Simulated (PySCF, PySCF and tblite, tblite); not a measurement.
# C₄H₃N₃S: telling isomers apart by computed NMR, part 3 of 3

PySCF and tblite. Atoms count from 0. The steps go on from the part before.

### Step 18. Single-point energy, isomer D, conformer 1: B3LYP/pcseg-1 in water

The job: settings as JSON, then the geometry in Å.

```
{"job": {"xc": "B3LYP", "basis": "pcseg-1", "solvent": "water", "kind": "sp"}, "charge": 0, "multiplicity": 1}
N      1.495534    -0.302182     2.244586
C      1.144774     0.105912     1.232048
C      0.645002     0.597688    -0.049458
C      1.230566    -0.174807    -1.142250
N      1.649011    -0.804608    -2.004276
C     -0.885925     0.477102    -0.090391
N     -1.324357    -0.791842     0.042872
S     -1.851411     1.768408    -0.276516
H      0.910356     1.654361    -0.164773
H     -2.313443    -0.961932     0.026765
H     -0.694682    -1.565429     0.155428
```

Output:

```text
coarse grid: 11016 points
cycle   1  E = -716.4178583294  dE =  1.324e+00  |g| = 6.693e-01  |ddm| = 3.916e+00
cycle   2  E = -715.8623032614  dE =  5.556e-01  |g| = 1.690e+00  |ddm| = 2.314e+00
cycle   3  E = -716.5314242891  dE = -6.691e-01  |g| = 1.032e-01  |ddm| = 1.572e+00
cycle   4  E = -716.5331057409  dE = -1.681e-03  |g| = 6.497e-02  |ddm| = 1.544e-01
cycle   5  E = -716.5339173550  dE = -8.116e-04  |g| = 1.779e-02  |ddm| = 5.556e-02
cycle   6  E = -716.5340015814  dE = -8.423e-05  |g| = 2.303e-03  |ddm| = 2.188e-02
cycle   7  E = -716.5340028952  dE = -1.314e-06  |g| = 7.327e-04  |ddm| = 3.022e-03
final grid: 105672 points
cycle   8  E = -716.5924327117  dE = -2.024e-05  |g| = 4.778e-03  |ddm| = 2.036e-02
cycle   9  E = -716.5924208636  dE =  1.185e-05  |g| = 8.395e-03  |ddm| = 1.307e-02
cycle  10  E = -716.5924380391  dE = -1.718e-05  |g| = 1.215e-03  |ddm| = 9.315e-03
cycle  11  E = -716.5924383451  dE = -3.060e-07  |g| = 4.789e-04  |ddm| = 1.438e-03
cycle  12  E = -716.5924383939  dE = -4.882e-08  |g| = 1.024e-04  |ddm| = 4.431e-04
cycle  13  E = -716.5924383965  dE = -2.526e-09  |g| = 3.149e-05  |ddm| = 1.191e-04
cycle  14  E = -716.5924383967  dE = -2.008e-10  |g| = 1.134e-05  |ddm| = 3.093e-05
converged SCF energy = -716.5924383967
```

It took 5.8 s on 1 thread of AMD EPYC 7B13, shared host.

This run: HOMO -6.81 eV, LUMO -2.05 eV; dipole 2.28 D.

### Step 19. Averages, isomer D: properties at KT2/pcSseg-1 in water

The job: settings as JSON, then the geometry in Å.

```
{"job": {"study": "conf", "smiles": "N#CC(C#N)C(N)=S", "search": {"seed": 9093, "n_embed": 90, "ff_keep": 18, "window": 2.5, "nmax": 4, "temps": [250, 298.15, 350], "t_ref": 298.15, "order": 0.002}, "level": {"nmr": {"xc": "KT2", "basis": "pcSseg-1", "solvent": "water"}, "sp": {"xc": "B3LYP", "basis": "pcseg-1", "solvent": "water"}, "alter": {"geometry": "GFN1-xTB"}, "change": "KT2/pcSseg-1; solvent water; energies B3LYP/pcseg-1; GFN1-xTB geometries"}, "kind": "conf"}, "charge": 0, "multiplicity": 1}
N      1.495534    -0.302182     2.244586
C      1.144774     0.105912     1.232048
C      0.645002     0.597688    -0.049458
C      1.230566    -0.174807    -1.142250
N      1.649011    -0.804608    -2.004276
C     -0.885925     0.477102    -0.090391
N     -1.324357    -0.791842     0.042872
S     -1.851411     1.768408    -0.276516
H      0.910356     1.654361    -0.164773
H     -2.313443    -0.961932     0.026765
H     -0.694682    -1.565429     0.155428
```

Output:

```text
conformer  sym    E(xTB)   E(DFT)   G(298.15 K)  weight  dipole/D
    1     Cs      0.000    0.000    0.000   1.0000    2.276

mean shielding (ppm) by class
class atoms           250 K   298.15 K      350 K
  0 N  0,4          -11.641    -11.641    -11.641
  1 C  1,3           77.028     77.028     77.028
  2 C  2            148.008    148.008    148.008
  3 C  5              7.574      7.574      7.574
  4 N  6             97.412     97.412     97.412
  5 S  7            190.408    190.408    190.408
  6 H  8             26.633     26.633     26.633
  7 H  9,10          24.062     24.062     24.062
```

Wall time 18 s (1 thread of AMD EPYC 7B13, shared host). This counts the runs that the step sums up.

Against the first level, at 298 K (shieldings, ppm; largest changes first):

```
  atoms  PBE0/pcSseg-1 in benzene  KT2/pcSseg-1 in water  change
     S7                        97                    190     +93
 N0, N4                     -38.7                  -11.6   +27.1
     C5                      -9.3                    7.6   +16.9
     N6                     107.9                   97.4   -10.5
 C1, C3                      69.4                   77.0    +7.6
     C2                     152.2                  148.0    -4.2
H9, H10                     24.53                  24.06   -0.47
     H8                     26.96                  26.63   -0.33
```

Weights: from PBE0/pcSseg-1 in benzene energies 1: 100 %; from B3LYP/pcseg-1 in water energies 1: 100 % (with a dispersion term where the level has one and the same thermal terms, so they don't follow from the SCF energies alone). Times: 15 s and 18 s.

### Step 20. Shieldings, isomer C, conformer 1: OPBE/pcSseg-1 in cyclohexane

The job: settings as JSON, then the geometry in Å.

```
{"job": {"xc": "OPBE", "basis": "pcSseg-1", "solvent": "cyclohexane", "kind": "nmr", "pop": false}, "charge": 0, "multiplicity": 1}
C     -2.473425    -0.859163     0.320169
C     -1.102481    -0.411534     0.153692
C      0.037160    -0.041586     0.015234
C      1.367953     0.406574    -0.147251
N      1.654250     1.748083    -0.245416
N      2.883661     1.962658    -0.385319
S      3.737107     0.521088    -0.401508
N      2.393739    -0.401192    -0.213705
H     -2.512204    -1.947788     0.389316
H     -3.079802    -0.539975    -0.529835
H     -2.900533    -0.434497     1.230822
```

Output:

```text
coarse grid: 11016 points
cycle   1  E = -716.2784652306  dE =  1.392e+00  |g| = 5.038e-01  |ddm| = 4.055e+00
cycle   2  E = -716.1526624633  dE =  1.258e-01  |g| = 8.266e-01  |ddm| = 1.426e+00
cycle   3  E = -716.3236326037  dE = -1.710e-01  |g| = 2.815e-01  |ddm| = 1.145e+00
cycle   4  E = -716.3420294439  dE = -1.840e-02  |g| = 7.815e-02  |ddm| = 3.437e-01
cycle   5  E = -716.3430580707  dE = -1.029e-03  |g| = 3.918e-02  |ddm| = 9.994e-02
cycle   6  E = -716.3433528561  dE = -2.948e-04  |g| = 1.615e-02  |ddm| = 4.076e-02
cycle   7  E = -716.3434075925  dE = -5.474e-05  |g| = 6.847e-03  |ddm| = 1.846e-02
cycle   8  E = -716.3434191254  dE = -1.153e-05  |g| = 1.230e-03  |ddm| = 6.645e-03
cycle   9  E = -716.3434194332  dE = -3.078e-07  |g| = 4.597e-04  |ddm| = 1.436e-03
final grid: 105672 points
cycle  10  E = -716.3648457096  dE = -1.462e-04  |g| = 1.549e-02  |ddm| = 2.250e-01
cycle  11  E = -716.3644847612  dE =  3.609e-04  |g| = 3.843e-02  |ddm| = 6.340e-02
cycle  12  E = -716.3649046430  dE = -4.199e-04  |g| = 6.786e-03  |ddm| = 4.782e-02
cycle  13  E = -716.3649146873  dE = -1.004e-05  |g| = 2.063e-03  |ddm| = 7.500e-03
cycle  14  E = -716.3649155317  dE = -8.444e-07  |g| = 8.498e-04  |ddm| = 2.221e-03
cycle  15  E = -716.3649156749  dE = -1.431e-07  |g| = 3.095e-04  |ddm| = 7.574e-04
cycle  16  E = -716.3649156953  dE = -2.045e-08  |g| = 6.370e-05  |ddm| = 2.531e-04
cycle  17  E = -716.3649156959  dE = -6.000e-10  |g| = 3.900e-05  |ddm| = 9.304e-05
cycle  18  E = -716.3649156963  dE = -3.372e-10  |g| = 1.352e-05  |ddm| = 4.647e-05
converged SCF energy = -716.3649156963

GIAO shielding tensors (ppm)
atom      isotropic    diamagn.    paramagn.     s11        s22        s33       span
  0 C      179.459     253.762     -74.303    170.561    170.619    197.197     26.636
  1 C       88.208     261.559    -173.351     12.174     21.058    231.393    219.220
  2 C      111.890     236.950    -125.060     31.966     38.293    265.413    233.447
  3 C       35.499     255.745    -220.246     -6.917     50.225     63.190     70.107
  4 N     -158.403     327.079    -485.483   -484.793   -148.553    158.136    642.929
  5 N     -196.139     321.300    -517.438   -549.311   -179.113    140.008    689.319
  6 S     -170.324    1058.552   -1228.876   -486.393    -75.048     50.468    536.860
  7 N      -63.487     324.326    -387.813   -270.307   -126.356    206.202    476.509
  8 H       29.001      28.030       0.971     24.004     27.332     35.666     11.661
  9 H       29.000      28.125       0.875     24.371     27.004     35.624     11.253
 10 H       29.001      28.070       0.930     24.362     27.010     35.629     11.267
```

It took 11 s on 1 thread of AMD EPYC 7B13, shared host.

This run: HOMO -6.58 eV, LUMO -3.09 eV; dipole 2.70 D.

### Step 21. The ensemble, isomer C: properties at OPBE/pcSseg-1 in cyclohexane

The job: settings as JSON, then the geometry in Å.

```
{"job": {"study": "conf", "smiles": "CC#Cc1nnsn1", "search": {"seed": 9093, "n_embed": 90, "ff_keep": 18, "window": 2.5, "nmax": 4, "temps": [250, 298.15, 350], "t_ref": 298.15, "order": 0.002}, "level": {"nmr": {"xc": "OPBE", "basis": "pcSseg-1", "solvent": "cyclohexane"}, "alter": {"geometry": "GFN1-xTB"}, "change": "OPBE/pcSseg-1; solvent cyclohexane; GFN1-xTB geometries"}, "kind": "conf"}, "charge": 0, "multiplicity": 1}
C     -2.473425    -0.859163     0.320169
C     -1.102481    -0.411534     0.153692
C      0.037160    -0.041586     0.015234
C      1.367953     0.406574    -0.147251
N      1.654250     1.748083    -0.245416
N      2.883661     1.962658    -0.385319
S      3.737107     0.521088    -0.401508
N      2.393739    -0.401192    -0.213705
H     -2.512204    -1.947788     0.389316
H     -3.079802    -0.539975    -0.529835
H     -2.900533    -0.434497     1.230822
```

Output:

```text
conformer  sym    E(xTB)   E(DFT)   G(298.15 K)  weight  dipole/D
    1     Cs      0.000    0.000    0.000   1.0000    2.696

mean shielding (ppm) by class
class atoms           250 K   298.15 K      350 K
  0 C  0            179.459    179.459    179.459
  1 C  1             88.208     88.208     88.208
  2 C  2            111.891    111.891    111.891
  3 C  3             35.499     35.499     35.499
  4 N  4           -158.403   -158.403   -158.403
  5 N  5           -196.139   -196.139   -196.139
  6 S  6           -170.324   -170.324   -170.324
  7 N  7            -63.487    -63.487    -63.487
  8 H  8,9,10          29.0       29.0       29.0
```

Run time: 11 s. Hardware: 1 thread of AMD EPYC 7B13, shared host. This counts the runs that the step sums up.

Against the first level, at 298 K (shieldings, ppm; largest changes first):

```
      atoms  PBE0/pcSseg-1 in benzene  OPBE/pcSseg-1 in cyclohexane  change
         N5                    -243.6                        -196.1   +47.5
         N7                     -91.2                         -63.5   +27.7
         N4                    -181.2                        -158.4   +22.8
         C3                      26.1                          35.5    +9.4
         C1                      82.0                          88.2    +6.2
         S6                      -175                          -170      +5
         C0                     181.7                         179.5    -2.2
         C2                     110.5                         111.9    +1.4
H8, H9, H10                     29.11                         29.00   -0.11
```

Weights: from PBE0/pcSseg-1 in benzene energies 1: 100 %; from OPBE/pcSseg-1 in cyclohexane energies 1: 100 % (with a dispersion term where the level has one and the same thermal terms, so they don't follow from the SCF energies alone). Times: 13 s and 11 s.

### Step 22. Which isomer fits the signals?

The job: settings as JSON, then the geometry in Å.

```
{"job": {"study": "set", "relation": "constitutional isomers", "members": [{"smiles": "[cH:1]1[n:2][s:3][c:4]2[cH:5][n:6][nH:7][c:8]12"}, {"smiles": "[N:1]#[C:2][c:3]1[n:4][cH:5][s:6][c:7]1[NH2:8]"}, {"smiles": "[CH3:1][C:2]#[C:3][c:4]1[n:5][n:6][s:7][n:8]1"}, {"smiles": "[N:1]#[C:2][CH:3]([C:4]#[N:5])[C:6]([NH2:7])=[S:8]"}, {"smiles": "[CH3:1][c:2]1[n:3][n:4][s:5][c:6]1[C:7]#[N:8]"}], "charge": 0, "search": {"seed": 9093, "n_embed": 90, "ff_keep": 18, "window": 2.5, "nmax": 4, "temps": [250, 298.15, 350], "t_ref": 298.15, "order": 0.002}, "level": {"nmr": {"xc": "PBE0", "basis": "pcSseg-1", "solvent": "benzene"}}, "dp4": {"C": [2.0, 10], "H": [0.12, 10]}, "second_levels": [{"nmr": {"xc": "KT2", "basis": "pcSseg-1", "solvent": "water"}, "wide": true, "sp": {"xc": "B3LYP", "basis": "pcseg-1", "solvent": "water"}, "alter": {"geometry": "GFN1-xTB"}, "change": "KT2/pcSseg-1; solvent water; energies B3LYP/pcseg-1; GFN1-xTB geometries"}, {"nmr": {"xc": "OPBE", "basis": "pcSseg-1", "solvent": "cyclohexane"}, "wide": true, "alter": {"geometry": "GFN1-xTB"}, "change": "OPBE/pcSseg-1; solvent cyclohexane; GFN1-xTB geometries"}], "kind": "set"}, "charge": 0, "multiplicity": 1}
C      1.641331    -0.612520     0.003213
N      2.314382     0.500900     0.079752
S      1.366936     1.847370     0.130109
C     -0.092841     0.933754     0.046125
C     -1.495391     0.966698     0.015383
N     -1.966481    -0.260071    -0.062965
N     -0.929074    -1.104639    -0.085122
C      0.243976    -0.433679    -0.020684
H      2.175219    -1.545236    -0.034442
H     -2.158744     1.805936     0.046536
H     -1.093888    -2.095843    -0.143869
```

Output:

```text
isomer  G rel   conformers  SMILES
A    13.722      1   c1nsc2cn[nH]c12
B     0.000      1   N#Cc1ncsc1N
C    56.186      1   CC#Cc1nnsn1
D    14.285      1   N#CC(C#N)C(N)=S
E    23.549      1   Cc1nnsc1C#N

signals of isomer D at the second level: probabilities [0.0, 0.0, 0.0, 1.0, 0.0]

signals of isomer C at the second level: probabilities [0.0, 0.0, 1.0, 0.0, 0.0]
```

The 5 candidates (constitutional isomers), with energies and dipoles from their ensembles above, at 298 K; shieldings at PBE0/pcSseg-1 in benzene:

```
isomer           SMILES  conformers     ΔE     ΔG  μ rms (D)
     A  c1nsc2cn[nH]c12           1  10.56  13.72       2.22
     B      N#Cc1ncsc1N           1   0.00   0.00       6.77
     C      CC#Cc1nnsn1           1  57.86  56.19       2.69
     D  N#CC(C#N)C(N)=S           1  16.34  14.29       2.16
     E      Cc1nnsc1C#N           1  24.05  23.55       0.92
```

Energies in kcal/mol.

The signals of isomer D, computed at a second level (KT2/pcSseg-1 in water on GFN1-xTB geometries), stand in for a spectrum. The test takes 4 C values. Each candidate's shieldings are matched to them as sorted lists by a straight-line fit, or by a shift alone where signals are few or close (slope 1; a small slope inflates the errors), and the errors are weighed by Student-t tails (C: width 2.0 ppm).

```
candidate  C slope  C mean error  C largest   P(C)  P(all)
        A     0.16          28.6       57.1    0.0     0.0
        B     0.48          14.0       28.1    0.0     0.0
        C     1.11           7.9       15.9    0.0     0.0
        D     1.15           0.5        0.5  100.0   100.0
        E     1.09          14.5       20.7    0.0     0.0
```

Errors in ppm, probabilities in per cent.

The signals of isomer C, computed at a second level (OPBE/pcSseg-1 in cyclohexane on GFN1-xTB geometries), stand in for a spectrum. The test takes 4 C values. Each candidate's shieldings are matched to them as sorted lists by a straight-line fit, or by a shift alone where signals are few or close (slope 1; a small slope inflates the errors), and the errors are weighed by Student-t tails (C: width 2.0 ppm).

```
candidate  C slope  C mean error  C largest   P(C)  P(all)
        A     0.17          19.3       38.7    0.0     0.0
        B     0.47          14.3       20.4    0.0     0.0
        C     1.08           0.7        1.5  100.0   100.0
        D     1.09           7.3       14.6    0.0     0.0
        E     1.06          11.5       17.0    0.0     0.0
```

Errors in ppm, probabilities in per cent.

### Step 23. Results

What follows sums up all 3 parts.

| quantity | value |
| --- | --- |
| conformers, isomer A | 1; the first in weight is no. 1 (Cs), 100 % at 298 K |
| root-mean-square dipole, isomer A | 2.22 D |
| averaged 13C shifts, isomer A (PBE0/pcSseg-1 in benzene) | 155.2, 155.1, 140.6, 132.9 ppm |
| averaged 1H shifts, isomer A (PBE0/pcSseg-1 in benzene) | 10.03, 8.50, 7.98 ppm |
| conformers, isomer B | 1; the first in weight is no. 1 (C1), 100 % at 298 K |
| root-mean-square dipole, isomer B | 6.77 D |
| averaged 13C shifts, isomer B (PBE0/pcSseg-1 in benzene) | 173.0, 137.7, 121.1, 105.6 ppm |
| averaged 1H shifts, isomer B (PBE0/pcSseg-1 in benzene) | 7.34, 5.11 ppm |
| conformers, isomer C | 1; the first in weight is no. 1 (Cs), 100 % at 298 K |
| root-mean-square dipole, isomer C | 2.69 D |
| averaged 13C shifts, isomer C (PBE0/pcSseg-1 in benzene) | 161.2, 105.3, 76.9, 5.7 ppm |
| averaged 1H shifts, isomer C (PBE0/pcSseg-1 in benzene) | 2.60 ppm |
| conformers, isomer D | 1; the first in weight is no. 1 (Cs), 100 % at 298 K |
| root-mean-square dipole, isomer D | 2.16 D |
| averaged 13C shifts, isomer D (PBE0/pcSseg-1 in benzene) | 196.7, 117.9, 35.1 ppm |
| averaged 1H shifts, isomer D (PBE0/pcSseg-1 in benzene) | 7.17, 4.74 ppm |
| conformers, isomer E | 1; the first in weight is no. 1 (C1), 100 % at 298 K |
| root-mean-square dipole, isomer E | 0.92 D |
| averaged 13C shifts, isomer E (PBE0/pcSseg-1 in benzene) | 168.6, 131.4, 118.0, 16.1 ppm |
| averaged 1H shifts, isomer E (PBE0/pcSseg-1 in benzene) | 3.29 ppm |
| lowest in free energy | isomer B |
| signals of D (KT2/pcSseg-1 in water on GFN1-xTB geometries) | best fit D, 100 % |
| signals of C (OPBE/pcSseg-1 in cyclohexane on GFN1-xTB geometries) | best fit C, 100 % |

The search found one conformer for isomer A in the window, so the averages are its own values. The search found one conformer for isomer B in the window, so the averages are its own values. Protons on O, N, S or Se exchange and bind to solvent, so their values hold for the lone molecule only. The search found one conformer for isomer C in the window, so the averages are its own values. The search found one conformer for isomer D in the window, so the averages are its own values. Where an open-chain amide-type bond turns slowly on the NMR time scale, such averages don't hold. The search found one conformer for isomer E in the window, so the averages are its own values. Conformer 1 of isomer E (100 % of the weight) has an imaginary mode: no true minimum, yet counted in the averages. Between PBE0/pcSseg-1 in benzene and KT2/pcSseg-1 in water, S7 of isomer D changes most, by 93 ppm of raw shielding (the geometries differ too). Between PBE0/pcSseg-1 in benzene and OPBE/pcSseg-1 in cyclohexane, N5 of isomer C changes most, by 47.5 ppm of raw shielding (the geometries differ too). The test names the right isomer, D, with 100 %. The test names the right isomer, C, with 100 %. The stand-in spectrum is computed, so it shares conformers and some errors with the candidates; a measured one would test harder.
